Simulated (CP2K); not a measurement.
# C2H8AlNS (SMILES NCS[CH2][AlH2]): PM6

What is the energy difference between two shapes of C2H8AlNS at PM6? 

The results are computed with CP2K 2026.2.

1 further run of the same task is left out (set aside as unsound or not needed).

### 1 Starting point

C2H8AlNS: 13 atoms, total charge 0, spin state singlet. As SMILES, `NCS[CH2][AlH2]`. The shape comes from a force field and isn't a relaxed structure. This is one conformer, not always the lowest.

Bond lengths: N1–C2 1.422 Å, C2–S3 1.803 Å, S3–C4 1.827 Å, C4–Al5 1.939 Å, N1–H6 1.026 Å, N1–H7 1.093 Å, C2–H8 1.070 Å, C2–H9 1.090 Å, C4–H10 1.126 Å, C4–H11 1.161 Å, Al5–H12 1.566 Å, Al5–H13 1.554 Å. Some angles: N1–C2–S3 107.7°, C2–S3–C4 97.4°, S3–C4–Al5 114.3°, N1–C2–H8 111.7°, N1–C2–H9 108.0°, S3–C2–H8 109.2°, S3–C2–H9 110.4°, C2–N1–H6 113.1°, C2–N1–H7 106.9°, S3–C4–H10 106.9°.

### 2 A single-point energy at PM6

Contents of job.inp:

```
&GLOBAL
 PROJECT job
 RUN_TYPE ENERGY
 PRINT_LEVEL MEDIUM
&END GLOBAL

&FORCE_EVAL
 METHOD Quickstep
 &DFT
  ! Quickstep
  &QS
   METHOD PM6
   EPS_DEFAULT 1.0E-10
   &SE
    &COULOMB
     CUTOFF [angstrom] 50
     RC_RANGE [angstrom] 0
    &END COULOMB
    &EXCHANGE
     CUTOFF [angstrom] 50
     RC_RANGE [angstrom] 0
    &END EXCHANGE
   &END SE
  &END QS
  &POISSON
   PERIODIC NONE
   POISSON_SOLVER ANALYTIC
  &END POISSON
  ! SCF settings
  &SCF
   SCF_GUESS ATOMIC
   EPS_SCF 1.0E-07
   MAX_SCF 150
   ADDED_MOS 2
   &DIAGONALIZATION
    ALGORITHM STANDARD
   &END DIAGONALIZATION
   &MIXING
    METHOD DIRECT_P_MIXING
    ALPHA 0.4
   &END MIXING
  &END SCF
  &PRINT
   &MOMENTS
    PERIODIC F
    REFERENCE COM
    MAX_MOMENT 1
   &END MOMENTS
   &MO ON
    ENERGIES T
    OCCUPATION_NUMBERS T
    NDIGITS 6
    &EACH
     QS_SCF 0
    &END EACH
    ADD_LAST NUMERIC
   &END MO
   &HIRSHFELD OFF
   &END HIRSHFELD
  &END PRINT
 &END DFT
 &SUBSYS
  ! vacuum box
  &CELL
   ABC 17 17.4 16
   PERIODIC NONE
  &END CELL
  &COORD
   SCALED T
   N    0.39516471   0.61105747   0.60787188
   C    0.40810588   0.54690805   0.55454062
   S    0.45146471   0.47154598   0.61667188
   C    0.47107647   0.40428161   0.53148438
   Al   0.56707647   0.42505747   0.47006562
   H    0.44625294   0.63813218   0.62520938
   H    0.36601765   0.65508621   0.57030312
   H    0.35437647   0.52646552   0.52765938
   H    0.44845882   0.56467241   0.50520937
   H    0.47117059   0.34491379   0.55948438
   H    0.41562941   0.40539080   0.48909062
   H    0.56631765   0.44566667   0.37479062
   H    0.64562353   0.42602299   0.51968438
  &END COORD
 &END SUBSYS
&END FORCE_EVAL
```

The run is started by

```
OMP_NUM_THREADS=1 cp2k.psmp job.inp > job.out
```

What it wrote:

```text
CP2K| version string:                                       CP2K version 2026.2
[...]
 GLOBAL| Method name                                                        CP2K
[...]
 GLOBAL| Run type                                                         ENERGY
[...]
                             - Atoms:                                         13
[...]
                             - Spherical basis functions:                     38
[...]
 Number of electrons:                                                         30
[...]
     1 P_Mix/Diag. 0.40E+00    0.0     0.78240430       -20.0046975392 -2.00E+01
[...]
    27 DIIS/Diag.  0.12E-06    0.0     0.00000008       -27.7920186364 -2.13E-14
  *** SCF run converged in    27 steps ***
  Core-core repulsion energy [eV]:                           2060.83584585323251
  Core Hamiltonian energy [eV]:                             -1188.45511448982052
  Two-electron integral energy [eV]:                        -3257.28003725391955
  Electronic energy [eV]:                                   -2817.09513311678029
  Total energy [eV]:                                         -756.25928726354778
  Atomic reference energy [eV]:                               759.25767847031716
  Heat of formation [kcal/mol]:                                69.14454932076119
[...]
 SE_DIPOLE| Moment [Debye]         -0.71449818      -0.33936111       3.36717687
 SE_DIPOLE| Derivative [a.u.]       0.00000000       0.00000000       0.00000000
 ENERGY| Total FORCE_EVAL ( QS ) energy [hartree]            -27.792018636396364
[...]
```

Run time: 1 s. Hardware: 1 thread of Intel Xeon 6975P-C (Granite Rapids), shared host; peak memory 0.19 GiB.

### 3 The distorted shape

Contents of gas.inp:

```
&GLOBAL
  PROJECT_NAME gas
  RUN_TYPE ENERGY
  PRINT_LEVEL MEDIUM
&END GLOBAL

&FORCE_EVAL
  METHOD QUICKSTEP
  &DFT
    &QS
      METHOD PM6
      EPS_DEFAULT 1.0E-10
      &SE
        &COULOMB
          CUTOFF [angstrom] 50
          RC_RANGE [angstrom] 0
        &END COULOMB
        &EXCHANGE
          CUTOFF [angstrom] 50
          RC_RANGE [angstrom] 0
        &END EXCHANGE
      &END SE
    &END QS
    # isolated system
    &POISSON
      PERIODIC NONE
      POISSON_SOLVER ANALYTIC
    &END POISSON
    # SCF settings
    &SCF
      SCF_GUESS ATOMIC
      EPS_SCF 1.0E-07
      MAX_SCF 150
      ADDED_MOS 2
      &DIAGONALIZATION
        ALGORITHM STANDARD
      &END DIAGONALIZATION
      &MIXING
        METHOD DIRECT_P_MIXING
        ALPHA 0.4
      &END MIXING
    &END SCF
    &PRINT
      &MOMENTS
        PERIODIC F
        REFERENCE COM
        MAX_MOMENT 1
      &END MOMENTS
      &MO ON
        ENERGIES T
        OCCUPATION_NUMBERS T
        NDIGITS 6
        &EACH
          QS_SCF 0
        &END EACH
        ADD_LAST NUMERIC
      &END MO
      &HIRSHFELD OFF
      &END HIRSHFELD
    &END PRINT
  &END DFT
  &SUBSYS
    # box in angstrom
    &CELL
      ABC 17 17.4 16
      PERIODIC NONE
    &END CELL
    &COORD
      SCALED T
      N    0.39573412   0.61243853   0.61061650
      C    0.40844382   0.54884239   0.55216094
      S    0.45187059   0.47438658   0.61668794
      C    0.47230100   0.40442980   0.53256887
      Al   0.56772341   0.42745325   0.46868750
      H    0.44701906   0.64223256   0.62463375
      H    0.36666641   0.65376210   0.56933444
      H    0.35347500   0.52762296   0.52607331
      H    0.44958482   0.56414319   0.50397262
      H    0.46845388   0.34623790   0.55988575
      H    0.41416324   0.40660307   0.49044206
      H    0.56443729   0.44599152   0.37536625
      H    0.64652500   0.42711319   0.52273388
    &END COORD
  &END SUBSYS
&END FORCE_EVAL
```

The run is started by

```
OMP_NUM_THREADS=1 cp2k.psmp -i gas.inp > gas.out 2>&1
```

What it wrote:

```text
CP2K| version string:                                       CP2K version 2026.2
[...]
 GLOBAL| Method name                                                        CP2K
[...]
 GLOBAL| Run type                                                         ENERGY
[...]
                             - Atoms:                                         13
[...]
                             - Spherical basis functions:                     38
[...]
 Number of electrons:                                                         30
[...]
     1 P_Mix/Diag. 0.40E+00    0.0     0.77889870       -20.0720343722 -2.01E+01
[...]
    27 DIIS/Diag.  0.11E-06    0.0     0.00000008       -27.7879816489 -1.49E-13
  *** SCF run converged in    27 steps ***
  Core-core repulsion energy [eV]:                           2051.30482820266752
  Core Hamiltonian energy [eV]:                             -1186.35798276349692
  Two-electron integral energy [eV]:                        -3242.19256137329012
  Electronic energy [eV]:                                   -2807.45426345014221
  Total energy [eV]:                                         -756.14943524747446
  Atomic reference energy [eV]:                               759.25767847031716
  Heat of formation [kcal/mol]:                                71.67779719255810
[...]
 SE_DIPOLE| Moment [Debye]         -0.74542453      -0.49243405       3.70639900
 SE_DIPOLE| Derivative [a.u.]       0.00000000       0.00000000       0.00000000
 ENERGY| Total FORCE_EVAL ( QS ) energy [hartree]            -27.787981648911554
[...]
```

It took 1 s on 1 thread of Intel Xeon 6975P-C (Granite Rapids), shared host; peak memory 0.19 GiB.

### 4 Summary of results

At PM6:

| quantity | value |
| --- | --- |
| first shape: total energy | -27.79202 Eh |
| first shape: dipole moment | 3.46 D |
| first shape: HOMO energy | -8.29 eV |
| first shape: LUMO energy | 0.57 eV |
| first shape: HOMO–LUMO gap | 8.86 eV |
| first shape: heat of formation | 69.1 kcal/mol |
| distorted shape: total energy | -27.78798 Eh |
| distorted shape: dipole moment | 3.81 D |
| distorted shape: HOMO energy | -8.29 eV |
| distorted shape: LUMO energy | 0.56 eV |
| distorted shape: HOMO–LUMO gap | 8.85 eV |
| distorted shape: heat of formation | 71.7 kcal/mol |
| energy change with the atoms displaced | 0.110 eV |

**Reading.** With the atoms displaced the energy rises by 0.11 eV (2.5 kcal/mol). The first shape isn't relaxed at this level, so the change isn't measured from a minimum.
